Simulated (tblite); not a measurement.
# C5H13BOSi: the cost of one run

The runs use tblite 0.8.0 and PySCF 2.14.0, with density-fitted response routines of our own; the level of theory stands in each step. All values are computed, except where a source is named. Atoms are numbered from 0 throughout.

### 1 Starting geometry

21 atoms, charge 0, multiplicity 1; geometry from: force field or distance geometry start.

Bonds of the start (Å): C0–C1 1.34, C1–C2 1.49, C1–B3 1.58, B3–Si4 1.94, Si4–C5 1.86, C5–O6 1.41, O6–C7 1.42, C0–H8 1.09, C0–H9 1.10, C2–H10 1.11, C2–H11 1.12, C2–H12 1.10, B3–H13 1.19, Si4–H14 1.48, Si4–H15 1.47, C5–H16 1.11, C5–H17 1.12, C7–H18 1.11, C7–H19 1.11, C7–H20 1.11.

### 2 Optimising the geometry with GFN2-xTB

The job: settings as JSON, then the geometry in Å.

```
{"job": {"kind": "relax", "xc": "GFN2-xTB", "basis": "xTB"}, "charge": 0, "multiplicity": 1}
C     -3.036600     0.758000     1.530400
C     -2.369500     0.151900     0.542400
C     -3.083300    -0.505700    -0.592100
B     -0.788000     0.118300     0.600600
Si     0.283300    -0.755200    -0.760600
C      2.091800    -0.585800    -0.356000
O      2.431300     0.787300    -0.323700
C      3.800600     0.925700     0.012800
H     -2.527600     1.230600     2.365900
H     -4.134300     0.800900     1.522500
H     -2.850100    -1.586300    -0.630900
H     -4.198600    -0.402500    -0.497900
H     -2.787200    -0.027600    -1.540700
H     -0.216300     0.622300     1.508600
H      0.013300    -0.109600    -2.064500
H     -0.074200    -2.177100    -0.824600
H      2.674900    -1.115400    -1.137800
H      2.261500    -1.070600     0.637100
H      4.046300     2.004200     0.032400
H      4.449000     0.438200    -0.748200
H      4.005000     0.515500     1.024300
```

Started as:

```console
> OMP_NUM_THREADS=1 python probes_run.py task.json out
```

One launch serves the whole session: the jobs run in the order shown.

Q: Estimate the wall time and peak memory of this first job on 1 thread of Arm Neoverse N1, shared host.

About 1 s, with a peak of 0.18 GiB.
